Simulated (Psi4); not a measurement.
# PBE0/def2-SVP (core potential) run of InSiNH6 (SMILES N[SiH2][InH2])

What is the vertical singlet–triplet gap of InSiNH6 at PBE0/def2-SVP (core potential)? 

The results are computed with Psi4 1.11.

2 further runs of the same task are left out: 2 set aside as unsound or not needed. Runs told in other sessions of the task aren't counted.

## Step 1: The system as given

InSiNH6 has 9 atoms, charge 0, and is taken as a singlet. As SMILES, `N[SiH2][InH2]`. Geometry: relaxed at PBE0-D4/def2-TZVP. This is one conformer, not always the lowest.

Bond lengths: N1–Si2 1.729 Å, Si2–In3 2.572 Å, N1–H4 1.007 Å, N1–H5 1.008 Å, Si2–H6 1.491 Å, Si2–H7 1.501 Å, In3–H8 1.735 Å, In3–H9 1.730 Å. Some angles: N1–Si2–In3 109.0°, N1–Si2–H6 107.5°, N1–Si2–H7 115.0°, In3–Si2–H6 111.6°, In3–Si2–H7 108.8°, Si2–N1–H4 119.3°, Si2–N1–H5 120.1°, Si2–In3–H8 120.6°, Si2–In3–H9 122.7°, H6–Si2–H7 104.9°.

## Step 2: A single-point energy at PBE0/def2-SVP (core potential)

File h6innsi.py:

```python
import psi4

psi4.set_memory('2200 MB')
psi4.set_num_threads(1)
psi4.core.set_output_file('run.log', False)

mol = psi4.geometry("""
N
Si 1 1.728524
In 2 2.572264 1 108.97363
H 1 1.006988 2 119.30977 3 -40.8945
H 1 1.008252 4 110.71015 2 145.73307
H 2 1.490552 1 107.45882 4 -161.93911
H 2 1.501149 6 104.93763 1 122.89153
H 3 1.735444 2 120.64998 6 138.98249
H 3 1.7304 8 116.62594 4 176.14054
units angstrom
symmetry c1
no_reorient
no_com
""")

options = {'puream': True, 'e_convergence': 1e-09, 'd_convergence': 1e-08, 'scf_type': 'pk', 'dft_radial_points': 99, 'dft_spherical_points': 590}
psi4.set_options(options)

result, w = psi4.energy('pbe0/def2-SVP', molecule=mol, return_wfn=True)
psi4.oeprop(w, 'DIPOLE', 'QUADRUPOLE', 'WIBERG_LOWDIN_INDICES')
print(f'pbe0/def2-SVP energy: {result:.10f} Eh')
```

The run is started by

```
$ python h6innsi.py
```

run.log, shortened:

```text
[...]
    !!!  WARNING: ECP capability is in beta. Please check occupations closely.  !!!
[...]
  Running in c1 symmetry.
[...]
  Nuclear repulsion =  171.526677729748712
[...]
  Multiplicity = 1
[...]
  Nalpha       = 24
  Nbeta        = 24
[...]
    Number of basis functions: 88
[...]
   @RKS iter   1:  -537.41799307952351   -9.77061e-01   7.85538e-03 ADIIS/DIIS
[...]
   @RKS iter  11:  -537.64452178255056   -2.27374e-11   7.22532e-09 DIIS
[...]
    Orbital Energies [Eh]
    ---------------------
    Doubly Occupied:
       1A    -66.239897     2A    -14.368143     3A     -5.330416
       4A     -4.712983     5A     -3.668081     6A     -3.667497
       7A     -3.666954     8A     -3.114813     9A     -3.102683
      10A     -3.102313    11A     -0.857007    12A     -0.784505
      13A     -0.778068    14A     -0.777225    15A     -0.774918
      16A     -0.771677    17A     -0.541964    18A     -0.500904
      19A     -0.425268    20A     -0.401101    21A     -0.354565
      22A     -0.292399    23A     -0.274088    24A     -0.250703
[...]
  @RKS Final Energy:  -537.64452178255056
   => Energetics <=
    Nuclear Repulsion Energy =            171.5266777297487124
    One-Electron Energy =               -1155.8649136932854162
    Two-Electron Energy =                 482.0728105518714983
    DFT Exchange-Correlation Energy =     -35.3790963708852999
    Empirical Dispersion Energy =           0.0000000000000000
    VV10 Nonlocal Energy =                  0.0000000000000000
    Total Energy =                       -537.6445217825505551
[...]
 Multipole Moments:
 ------------------------------------------------------------------------------------
     Multipole            Electronic (a.u.)      Nuclear  (a.u.)        Total (a.u.)
 ------------------------------------------------------------------------------------
 L = 1.  Multiply by 2.5417464519 to convert [e a0] to [Debye]
 Dipole X            :         -0.3900800            0.6368945            0.2468145
 Dipole Y            :        -52.3254047           52.5313850            0.2059803
 Dipole Z            :         30.7363941          -31.2094164           -0.4730223
 Magnitude           :                                                    0.5719225
 L = 2.  Multiply by 1.3450342976 to convert [e a0^2] to [Debye ang]
 Quadrupole XX       :        -46.2965982           13.0262830          -33.2703152
 Quadrupole XY       :          1.6237579           -0.9005729            0.7231850
[...]
```

On the terminal:

```text
pbe0/def2-SVP energy: -537.6445217826 Eh
```

Wall time 12 s (1 thread of Intel Xeon 6975P-C (Granite Rapids), shared host); peak memory 1.3 GiB.

## Step 3: The triplet, same level

File job.json:

```json
{
  "schema_name": "qcschema_input",
  "schema_version": 1,
  "molecule": {
    "schema_name": "qcschema_molecule",
    "schema_version": 2,
    "symbols": ["N", "Si", "In", "H", "H", "H", "H", "H", "H"],
    "geometry": [-1.68469084, 1.11758403, -2.52542999, 0.70637963, 1.40595624, -0.3187968, 0.50493482, -2.37236218, 2.73273295, -2.07038394, -0.59375195, -3.26280113, -1.95718935, 2.48687958, -3.82197109, 0.32125344, 3.84842725, 1.03027868, 3.32383928, 1.57244111, -1.39972014, -1.04161704, -5.13400794, 1.87441934, 1.897474, -2.33135512, 5.6910992],
    "molecular_charge": 0,
    "molecular_multiplicity": 3,
    "fix_symmetry": "c1",
    "fix_com": true,
    "fix_orientation": true
  },
  "driver": "energy",
  "model": {
    "method": "pbe0",
    "basis": "def2-SVP"
  },
  "keywords": {
    "reference": "uks",
    "puream": true,
    "e_convergence": 1e-09,
    "d_convergence": 1e-08,
    "scf_type": "pk",
    "dft_radial_points": 99,
    "dft_spherical_points": 590,
    "maxiter": 100
  }
}
```

The run is started by

```
$ psi4 --qcschema job.json -n 1 --memory 2200MB
```

stdout, shortened:

```text
[...]
    !!!  WARNING: ECP capability is in beta. Please check occupations closely.  !!!
[...]
  Running in c1 symmetry.
[...]
  Nuclear repulsion =  171.526686787740260
[...]
  Multiplicity = 3
[...]
  Nalpha       = 25
  Nbeta        = 23
[...]
    Number of basis functions: 88
[...]
   @UKS iter   1:  -537.31241376222908   -8.58773e-01   7.55398e-03 ADIIS/DIIS
[...]
   @UKS iter  17:  -537.51992671514108   -5.68434e-12   4.26874e-09 DIIS
[...]
   @S^2 Observed:                2.003449005E+00
[...]
    Orbital Energies [Eh]
    ---------------------
    Alpha Occupied:
       1A    -66.305372     2A    -14.413739     3A     -5.393858
       4A     -4.705541     5A     -3.735374     6A     -3.729886
       7A     -3.728463     8A     -3.103975     9A     -3.097308
      10A     -3.095501    11A     -0.900872    12A     -0.777836
      13A     -0.776549    14A     -0.770208    15A     -0.766999
      16A     -0.761883    17A     -0.592956    18A     -0.541897
      19A     -0.458077    20A     -0.434396    21A     -0.397086
      22A     -0.318923    23A     -0.301648    24A     -0.299709
      25A     -0.136481
    Alpha Virtual:
[...]
  @UKS Final Energy:  -537.51992671514108
   => Energetics <=
    Nuclear Repulsion Energy =            171.5266867877402603
    One-Electron Energy =               -1154.7030197563317415
    Two-Electron Energy =                 480.9738569792903604
    DFT Exchange-Correlation Energy =     -35.3174507258398975
    Empirical Dispersion Energy =           0.0000000000000000
    VV10 Nonlocal Energy =                  0.0000000000000000
    Total Energy =                       -537.5199267151410822
  UHF NO Occupations:
  HONO-2 :   23  A 1.9993362
  HONO-1 :   24  A 1.0000000
[...]
 Multipole Moments:
 ------------------------------------------------------------------------------------
     Multipole            Electronic (a.u.)      Nuclear  (a.u.)        Total (a.u.)
 ------------------------------------------------------------------------------------
 L = 1.  Multiply by 2.5417464519 to convert [e a0] to [Debye]
 Dipole X            :         -9.2797615            9.1734866           -0.1062749
 Dipole Y            :         23.3981287          -22.4644973            0.9336314
 Dipole Z            :        -36.8556161           35.3575317           -1.4980844
 Magnitude           :                                                    1.7683944
[...]
```

The result, in JSON:

```text
{
 "driver": "energy",
 "model": {
  "method": "pbe0",
  "basis": "def2-SVP"
 },
 "success": true,
 "return_result": -537.5199267151411,
 "properties": {
  "calcinfo_nbasis": 88,
  "calcinfo_nmo": 88,
  "calcinfo_nalpha": 25,
  "calcinfo_nbeta": 23,
  "calcinfo_natom": 9,
  "nuclear_repulsion_energy": 171.52668678774026,
  "return_energy": -537.5199267151411,
  "scf_one_electron_energy": -1154.7030197563317,
  "scf_two_electron_energy": 480.97385697929036,
  "scf_xc_energy": -35.3174507258399,
  "scf_dipole_moment": [-0.1062749204108826, 0.9336313812481798, -1.4980844429903115],
  "scf_total_energy": -537.5199267151411,
  "scf_iterations": 17
 }
}
```

It took 23 s on 1 thread of Intel Xeon 6975P-C (Granite Rapids), shared host; peak memory 1.3 GiB.

## Step 4: Results

At PBE0/def2-SVP (core potential):

```
                                        quantity          value
                           singlet: total energy  -537.64452 Eh
                          singlet: dipole moment         1.45 D
                            singlet: HOMO energy       -6.82 eV
                            singlet: LUMO energy       -1.90 eV
                          singlet: HOMO–LUMO gap        4.92 eV
                           triplet: total energy  -537.51993 Eh
                          triplet: dipole moment         4.49 D
     triplet: HOMO energy (highest over α and β)       -3.71 eV
                                   triplet: ⟨S²⟩          2.003
vertical energy of the triplet above the singlet       3.390 eV
```

At this shape the triplet lies 3.39 eV (78 kcal/mol) above the singlet.
